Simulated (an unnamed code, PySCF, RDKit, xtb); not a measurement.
# SnN2H3Cl: from the formula to a structure, part 2 of 2

Only the formula SnN2H3Cl is given. Aim: find the structure of lowest free energy at 298.15 K, then its properties.

xtb, the unnamed code and PySCF; isolated molecules. Earlier steps stand in the parts before.

### Step 12. c292a at CCSD(T)/def2-SVP

The input, input.yaml:

```yaml
crystal:
  periodic: [false, false, false]
  atoms:
    - {symbol: Cl, position_ang: [-2.262630, 0.038602, -0.172678]}
    - {symbol: "N", position_ang: [0.144718, -0.376042, 2.127955]}
    - {symbol: N, position_ang: [-0.299143, 1.002428, 2.179870]}
    - {symbol: Sn, position_ang: [-2.000850, -0.568519, 2.191519]}
    - {symbol: H, position_ang: [0.611870, -0.527439, 1.228481]}
    - {symbol: H, position_ang: [0.172284, 1.536404, 2.912092]}
    - {symbol: H, position_ang: [-0.292662, 1.507774, 1.288243]}
basis:
  gaussian:
    orbitals: def2-SVP
correlation:
  method: ccsd_t
  frozen_orbitals: {"N": 1, H: 0, Sn: 4, Cl: 5}
```

Launch:

```bash
$ dft run input.yaml --threads 1 --pin off --max-ram 2610MiB --events-out events.jsonl --progress --plain --runs-dir runs
```

The program printed, shortened:

```text
Warning: RAYON_NUM_THREADS=1 ignored (pool sized by the plan → 1); use --threads N
Functional definition: HF
  name "HF"
[...]
949 factors; integrals over basis functions are off by at most 1.0e-3 eV
[...]
mean field -21313.98213493 eV, -783.2743963226 hartree, gradient 5.4e-6 eV, S^2 0.000000; 0 other end points of the search recorded, 0 dependent functions left out
11 core orbitals not correlated: weight in the atoms' cores, before any rotation towards them, 1.000 or more for the frozen orbitals, at most 0.000 for the correlated occupied ones
reference -21313.98213493 eV, -783.2743963226 hartree; 17, 17 occupied and 59, 59 virtual orbitals, 949 factors
second order -15.46180058 eV of doubles, -0.00000000 eV of singles
cycle   1  -15.93997826 eV  change   -4.8e-1 eV  update   1.0e-1
[...]
cycle  10  -16.46460000 eV  change    3.2e-5 eV  update   2.9e-5
perturbative correction -0.50410844 eV, -0.0185256435 hartree
Total energy: -21330.95084336 eV, -783.8979848558 hartree
```

Run time: 25 s. Hardware: 1 thread of AMD EPYC (Zen 3), shared host; peak memory 0.32 GiB.

### Step 13. Free energies and the winner

Energies in kcal/mol from c370a; G adds the thermal terms to the CCSD(T)/def2-SVP + MP2/def2-TZVPP - MP2/def2-SVP energy. The columns left of the relaxed level are at the tight-binding geometries.

| label | SMILES | spin | GFN2-xTB | HF/STO-3G | r2SCAN-D4/def2-SVP | r2SCAN-D4/def2-SVP, relaxed | HF/def2-SVP | MP2/def2-SVP | CCSD(T)/def2-SVP + MP2/def2-TZVPP - MP2/def2-SVP | G | share at equilibrium | T1 |
| --- | --- | --- | --- | --- | --- | --- | --- | --- | --- | --- | --- | --- |
| c370a | N[NH][Sn][Cl] | singlet | 0.0 | 0.0 | 0.0 | 0.0 | 0.0 | 0.0 | 0.0 | 0.0 | 75.2 % | 0.021 |
| c292a | [Cl][Sn]1[NH][NH2]1 ‡ | singlet | 6.2 | 5.1 | 5.1 | 3.3 | 2.4 | 2.8 | 1.0 | 0.8 | 20.3 % | 0.014 |
| c625b | N[NH][Sn][Cl] | singlet | 2.3 | 2.4 | 3.4 | 3.5 | 1.0 | 2.7 | 2.5 | 1.7 | 4.5 % | 0.019 |

‡ marks the bonded skeleton alone, with all bonds drawn single: no Lewis structure was assigned that passes a check against the bond lengths.

Lowest found: c370a, `N[NH][Sn][Cl]`, a singlet of point group C1. Bond lengths: N2–N3 1.403 Å, Cl1–Sn4 2.433 Å, N3–Sn4 2.054 Å, N2–H5 1.026 Å, N2–H6 1.025 Å, N3–H7 1.022 Å. Angles: N2–N3–Sn4 130.7°, Cl1–Sn4–N3 90.5°, N2–N3–H7 109.7°, Sn4–N3–H7 118.6°, N3–N2–H5 109.3°, N3–N2–H6 106.6°, H5–N2–H6 105.9°.

```xyz
7

Cl   -2.5230    1.6110   -1.0291
N    -1.3536    0.3525    1.7818
N    -1.0331    1.7185    1.7969
Sn   -1.5523    3.2295    0.5065
H    -0.4978   -0.1943    1.6354
H    -1.9322    0.1961    0.9504
H    -0.6247    1.9657    2.7003
```

### Step 14. Density, orbitals and dipole (PBE0/def2-TZVPD)

The input, input.yaml:

```yaml
crystal:
  periodic: [false, false, false]
  atoms:
    - {symbol: Cl, position_ang: [-2.522999, 1.610993, -1.029118]}
    - {symbol: "N", position_ang: [-1.353563, 0.352466, 1.781772]}
    - {symbol: "N", position_ang: [-1.033067, 1.718474, 1.796912]}
    - {symbol: Sn, position_ang: [-1.552297, 3.229456, 0.506489]}
    - {symbol: H, position_ang: [-0.497751, -0.194310, 1.635443]}
    - {symbol: H, position_ang: [-1.932211, 0.196116, 0.950386]}
    - {symbol: H, position_ang: [-0.624720, 1.965718, 2.700329]}
basis:
  gaussian:
    orbitals: def2-TZVPD
hamiltonian:
  xc: pbe0
output: {forces: true, orbitals: {seedname: orbitals}}
```

Launch:

```bash
$ dft run input.yaml --threads 1 --pin off --max-ram 2610MiB --events-out events.jsonl --progress --plain --runs-dir runs
```

The program printed, shortened:

```text
Warning: RAYON_NUM_THREADS=1 ignored (pool sized by the plan → 1); use --threads N
Functional definition: PBE0
  name "PBE0"
[...]
1307 factors; their error is unknown
[...]
mean field -21378.25832161 eV, -785.6365026154 hartree, gradient 3.4e-5 eV, S^2 0.000000; 0 other end points of the search recorded, 0 dependent functions left out
[...]
reference -21378.25836454 eV, -785.6365041929 hartree; 28, 28 occupied and 175, 175 virtual orbitals, 1307 factors
[...]
Atom 2 at    -1.033067     1.718474     1.796912 Å, force     0.127956     0.648384     0.035565 eV/Å
Atom 3 at    -1.552297     3.229456     0.506489 Å, force     0.026928    -0.718650     0.158547 eV/Å
Atom 4 at    -0.497751    -0.194310     1.635443 Å, force    -0.258947     0.184484     0.023056 eV/Å
Atom 5 at    -1.932211     0.196116     0.950386 Å, force     0.160426     0.011221     0.305723 eV/Å
Atom 6 at    -0.624720     1.965718     2.700329 Å, force    -0.220275    -0.091404    -0.340839 eV/Å
Dipole moment:     0.425305     0.341963     0.322017 e Å
```

It took 29 s on 1 thread of AMD EPYC (Zen 3), shared host; peak memory 0.51 GiB.

### Step 15. Frequencies after a tight-binding relaxation (GFN2-xTB)

The input, start.xyz:

```xyz
7
c370a
Cl    -2.522999     1.610993    -1.029118
N     -1.353563     0.352466     1.781772
N     -1.033067     1.718474     1.796912
Sn    -1.552297     3.229456     0.506489
H     -0.497751    -0.194310     1.635443
H     -1.932211     0.196116     0.950386
H     -0.624720     1.965718     2.700329
```

Launch:

```bash
$ xtb start.xyz --gfn 2 --ohess tight
```

The program printed, shortened:

```text
[...]
         ::                     SUMMARY                     ::
         :::::::::::::::::::::::::::::::::::::::::::::::::::::
         :: total energy             -14.070011072175 Eh    ::
         :: gradient norm              0.000149463937 Eh/a0 ::
         :: HOMO-LUMO gap              2.543802288693 eV    ::
         ::.................................................::
         :: SCC energy               -14.131830983658 Eh    ::
         :: -> isotropic ES            0.015753260628 Eh    ::
         :: -> anisotropic ES          0.001072765067 Eh    ::
         :: -> anisotropic XC          0.009893410728 Eh    ::
         :: -> dispersion             -0.004741911552 Eh    ::
         :: repulsion energy           0.061819911484 Eh    ::
         :: add. restraining           0.000000000000 Eh    ::
         :: total charge               0.000000000000 e     ::
         :::::::::::::::::::::::::::::::::::::::::::::::::::::
[...]
          | TOTAL ENERGY              -14.070011072222 Eh   |
          | TOTAL ENTHALPY            -14.021664490303 Eh   |
          | TOTAL FREE ENERGY         -14.060858400760 Eh   |
          | GRADIENT NORM               0.000149245558 Eh/α |
[...]
```

### Step 16. Electronic excitations (TD-PBE0/def2-SVPD)

An in-house driver calls PySCF's response routines at TD-PBE0/def2-SVPD; it has no typed input.

The program printed:

```text
coarse grid: 32000 points
cycle   1  E = -782.3567019260  dE = -1.995e+01  |g| = 3.195e+00  |ddm| = 1.157e+01
cycle   2  E = -715.0509420075  dE =  6.731e+01  |g| = 9.731e+00  |ddm| = 6.643e+01
cycle   3  E = -785.1756064588  dE = -7.012e+01  |g| = 8.684e-01  |ddm| = 6.652e+01
cycle   4  E = -785.0645524654  dE =  1.111e-01  |g| = 1.046e+00  |ddm| = 2.690e+00
cycle   5  E = -785.3392627581  dE = -2.747e-01  |g| = 2.534e-01  |ddm| = 1.260e+00
cycle   6  E = -785.3490162848  dE = -9.754e-03  |g| = 2.132e-01  |ddm| = 4.961e-01
cycle   7  E = -785.3594506841  dE = -1.043e-02  |g| = 3.402e-02  |ddm| = 2.648e-01
cycle   8  E = -785.3597389469  dE = -2.883e-04  |g| = 1.311e-02  |ddm| = 5.064e-02
cycle   9  E = -785.3597895943  dE = -5.065e-05  |g| = 3.024e-03  |ddm| = 2.317e-02
cycle  10  E = -785.3597919597  dE = -2.365e-06  |g| = 1.453e-03  |ddm| = 6.083e-03
final grid: 63896 points
cycle  11  E = -785.3598291634  dE =  6.474e-07  |g| = 2.185e-03  |ddm| = 6.849e-03
cycle  12  E = -785.3598263317  dE =  2.832e-06  |g| = 3.907e-03  |ddm| = 9.140e-03
cycle  13  E = -785.3598303562  dE = -4.025e-06  |g| = 7.170e-04  |ddm| = 6.022e-03
cycle  14  E = -785.3598304837  dE = -1.275e-07  |g| = 5.612e-05  |ddm| = 7.441e-04
cycle  15  E = -785.3598304845  dE = -7.635e-10  |g| = 1.737e-05  |ddm| = 6.975e-05
converged SCF energy = -785.3598304845

Static polarisability (au): isotropic 79.621, principal 57.087 84.744 97.033

Singlet excitations
state   eV       nm        f      main configurations
  1   3.3846    366.3   0.09588   H->L 0.95
  2   3.9583    313.2   0.00765   H->L+1 0.99
  3   4.5859    270.4   0.04524   H-1->L 0.95
  4   5.1648    240.1   0.01335   H->L+2 0.76, H-2->L 0.10
  5   5.2137    237.8   0.00882   H-2->L 0.80, H->L+2 0.11
  6   5.4892    225.9   0.00724   H-3->L 0.72, H->L+3 0.10, H-1->L+1 0.08
  7   5.5795    222.2   0.02353   H->L+3 0.78, H->L+2 0.09
  8   5.8229    212.9   0.00369   H-4->L 0.94

Triplet excitations (Tamm-Dancoff, eV): 2.0386 3.4583 3.7448
```

The roots found:

| excited state | energy (eV) | strength |
| --- | --- | --- |
| 1 | 3.385 | 0.0959 |
| 2 | 3.958 | 0.0076 |
| 3 | 4.586 | 0.0452 |
| 4 | 5.165 | 0.0134 |
| 5 | 5.214 | 0.0088 |
| 6 | 5.489 | 0.0072 |
| 7 | 5.580 | 0.0235 |
| 8 | 5.823 | 0.0037 |

### Step 17. The cation at the same geometry (PBE0/def2-TZVPD)

The input, input.yaml:

```yaml
crystal:
  periodic: [false, false, false]
  atoms:
    - symbol: Cl
      position_ang: [-2.522999, 1.610993, -1.029118]
    - symbol: "N"
      position_ang: [-1.353563, 0.352466, 1.781772]
    - symbol: N
      position_ang: [-1.033067, 1.718474, 1.796912]
    - symbol: Sn
      position_ang: [-1.552297, 3.229456, 0.506489]
    - symbol: H
      position_ang: [-0.497751, -0.194310, 1.635443]
    - symbol: H
      position_ang: [-1.932211, 0.196116, 0.950386]
    - symbol: H
      position_ang: [-0.624720, 1.965718, 2.700329]
basis:
  gaussian:
    orbitals: def2-TZVPD
hamiltonian:
  xc: {name: PBE0}
total_charge: 1
magnetization:
  spin_polarized: true
  initial_magnetization: 1
```

Launch:

```bash
$ dft run input.yaml --threads 1 --pin off --max-ram 2610MiB --events-out events.jsonl --progress --plain --runs-dir runs
```

The program printed, shortened:

```text
Warning: RAYON_NUM_THREADS=1 ignored (pool sized by the plan → 1); use --threads N
[... 2 set-up lines as earlier in the session ...]
[...]
1307 factors; their error is unknown
[...]
mean field -21370.29492965 eV, -785.3438533585 hartree, gradient 6.7e-6 eV, S^2 0.756906; 0 other end points of the search recorded, 0 dependent functions left out
reference -21370.29497470 eV, -785.3438550140 hartree; 28, 27 occupied and 175, 176 virtual orbitals, 1307 factors
Total energy: -21370.29497470 eV, -785.3438550140 hartree
```

Run time: 39 s. Hardware: 1 thread of AMD EPYC (Zen 3), shared host; peak memory 0.62 GiB.

Difference from the parent: 7.96 eV.

### Step 18. The anion at the same geometry (PBE0/def2-TZVPD)

The input, input.yaml:

```yaml
basis:
  gaussian:
    orbitals: def2-TZVPD
crystal:
  periodic: [false, false, false]
  atoms:
    - {symbol: Cl, position_ang: [-2.522999, 1.610993, -1.029118]}
    - {symbol: N, position_ang: [-1.353563, 0.352466, 1.781772]}
    - {symbol: "N", position_ang: [-1.033067, 1.718474, 1.796912]}
    - {symbol: Sn, position_ang: [-1.552297, 3.229456, 0.506489]}
    - {symbol: H, position_ang: [-0.497751, -0.194310, 1.635443]}
    - {symbol: H, position_ang: [-1.932211, 0.196116, 0.950386]}
    - {symbol: H, position_ang: [-0.624720, 1.965718, 2.700329]}
total_charge: -1
magnetization:
  spin_polarized: true
  initial_magnetization: 1
hamiltonian:
  xc: {name: PBE0}
scf:
  lower_state_search: "off"
```

Launch:

```bash
$ dft run input.yaml --threads 1 --pin off --max-ram 2610MiB --events-out events.jsonl --progress --plain --runs-dir runs
```

The program printed, shortened:

```text
Warning: RAYON_NUM_THREADS=1 ignored (pool sized by the plan → 1); use --threads N
[... 2 set-up lines as earlier in the session ...]
[...]
1307 factors; their error is unknown
[...]
mean field -21378.81659416 eV, -785.6570187531 hartree, gradient 8.3e-6 eV, S^2 0.755094; 0 other end points of the search recorded, 0 dependent functions left out
reference -21378.81663103 eV, -785.6570201078 hartree; 29, 28 occupied and 174, 175 virtual orbitals, 1307 factors
Total energy: -21378.81663103 eV, -785.6570201078 hartree
Checks for a lower state left out: stability, starts, cluster_reference, orbital_swaps, neighbouring_geometries, increment
```

Run time: 25 s. Hardware: 1 thread of AMD EPYC (Zen 3), shared host; peak memory 0.55 GiB.

Parent less the species with the added electron: 0.56 eV.

### Step 19. The triplet at the same geometry (PBE0/def2-TZVPD)

The input, input.yaml:

```yaml
crystal:
  periodic: [false, false, false]
  atoms:
    - symbol: Cl
      position_ang: [-2.522999, 1.610993, -1.029118]
    - symbol: N
      position_ang: [-1.353563, 0.352466, 1.781772]
    - symbol: "N"
      position_ang: [-1.033067, 1.718474, 1.796912]
    - symbol: Sn
      position_ang: [-1.552297, 3.229456, 0.506489]
    - symbol: H
      position_ang: [-0.497751, -0.194310, 1.635443]
    - symbol: H
      position_ang: [-1.932211, 0.196116, 0.950386]
    - symbol: H
      position_ang: [-0.624720, 1.965718, 2.700329]
basis:
  gaussian:
    orbitals: def2-TZVPD
magnetization:
  spin_polarized: true
  initial_magnetization: 2
hamiltonian:
  xc: {name: PBE0}
```

Launch:

```bash
$ dft run input.yaml --threads 1 --pin off --max-ram 2610MiB --events-out events.jsonl --progress --plain --runs-dir runs
```

The program printed, shortened:

```text
Warning: RAYON_NUM_THREADS=1 ignored (pool sized by the plan → 1); use --threads N
[... 2 set-up lines as earlier in the session ...]
[...]
1307 factors; their error is unknown
[...]
mean field -21376.00268942 eV, -785.5536096613 hartree, gradient 2.9e-5 eV, S^2 2.010015; 4 other end points of the search recorded, 0 dependent functions left out
reference -21376.00273144 eV, -785.5536112055 hartree; 29, 27 occupied and 174, 176 virtual orbitals, 1307 factors
Total energy: -21376.00273144 eV, -785.5536112055 hartree
```

Run time: 56 s. Hardware: 1 thread of AMD EPYC (Zen 3), shared host; peak memory 0.64 GiB.

It lies 2.26 eV above the singlet.

### Step 20. Stability of the closed-shell solution (PBE0/def2-SVP)

The input, run.py:

```python
# N[NH][Sn][Cl]
from pyscf import gto, dft

mol = gto.M(
    atom='''
Cl    -2.522999     1.610993    -1.029118
N     -1.353563     0.352466     1.781772
N     -1.033067     1.718474     1.796912
Sn    -1.552297     3.229456     0.506489
H     -0.497751    -0.194310     1.635443
H     -1.932211     0.196116     0.950386
H     -0.624720     1.965718     2.700329
''',
    ecp={'Sn': 'def2-svp'},
    spin=0,
    max_memory=1860,
    charge=0,
    verbose=3,
    basis='def2-svp',
)

ks = dft.RKS(mol)
ks.xc = 'pbe0'
ks = ks.density_fit(auxbasis='def2-universal-jkfit')
ks.grids.level = 3
ks.max_cycle = 100
ks.kernel()
if not ks.converged:
    ks = ks.newton().run(ks.mo_coeff, ks.mo_occ)

etot = ks.e_tot
print(f'total energy: {etot:.8f} hartree')
mo_i, mo_e, stable_i, stable_e = ks.stability(internal=True, external=True, return_status=True)
print('stable: internal', stable_i, 'external', stable_e)
```

Launch:

```bash
$ OMP_NUM_THREADS=1 python run.py
```

The program printed:

```text
converged SCF energy = -785.336517310336
total energy: -785.33651731 hartree
<class 'pyscf.df.df_jk.DFRKS'> wavefunction is stable in the internal stability analysis
<class 'pyscf.df.df_jk.DFRKS'> wavefunction is stable in the real -> complex stability analysis
<class 'pyscf.df.df_jk.DFRKS'> wavefunction is stable in the RHF/RKS -> UHF/UKS stability analysis
stable: internal True external True
```

### Step 21. What came out

What follows sums up all 2 parts.

```
                                                     quantity                                                                                value
                                       lowest structure found                                                           N[NH][Sn][Cl], singlet, C1
                                                next finalist                             [Cl][Sn]1[NH][NH2]1 ‡, singlet, 0.8 kcal/mol higher in G
                    share at equilibrium, among the finalists                                                                               75.2 %
                                                       funnel  25 starts, 22 minima at GFN2-xTB, 10 screening runs, 1 rescued, 3 relaxed, 3 ranked
harmonic wavenumbers, lowest and highest (r2SCAN-D4/def2-SVP)                                                                    147 and 3522 cm⁻¹
                          rotational constants, same geometry                                                        0.0993, 0.09371, 0.04844 cm⁻¹
                              dipole moment (PBE0/def2-TZVPD)                                                                               3.04 D
                                HOMO energy (PBE0/def2-TZVPD)                                                                             -6.12 eV
                                LUMO energy (PBE0/def2-TZVPD)                                                                             -2.21 eV
                              HOMO–LUMO gap (PBE0/def2-TZVPD)                                                                              3.91 eV
                        lowest excitation (TD-PBE0/def2-SVPD)                                                                  3.38 eV (f = 0.096)
          lowest triplet excitation, same level, Tamm-Dancoff                                                                              2.04 eV
                                   vertical ionisation energy                                                                              7.96 eV
                                   vertical electron affinity                                                                              0.56 eV
                                vertical triplet less singlet                                                                             +2.26 eV
```

`N[NH][Sn][Cl]` comes out lowest. Its margin of 0.8 kcal/mol is inside the likely error of CCSD(T)/def2-SVP + MP2/def2-TZVPP - MP2/def2-SVP with harmonic terms (about 1.5 kcal/mol), so the order of the first two is not settled. GFN2-xTB, HF/STO-3G, r2SCAN-D4/def2-SVP, r2SCAN-D4/def2-SVP, relaxed, HF/def2-SVP and MP2/def2-SVP already put its bonding pattern lowest among the structures in one piece. A large T1 diagnostic among the finalists warns that one reference determinant may not suffice. It concerns: the winner. Spin-orbit coupling, which matters for elements this heavy, is left out. The search is not exhaustive (a finite list of starts, one conformer a finalist), so a lower isomer can't be ruled out. Patterns outside the rules of the enumeration were met only by chance. The lowest isomer need not be the one that is made and kept in a bottle, which depends on barriers.

‡ marks the bonded skeleton alone, with all bonds drawn single: no Lewis structure was assigned that passes a check against the bond lengths.
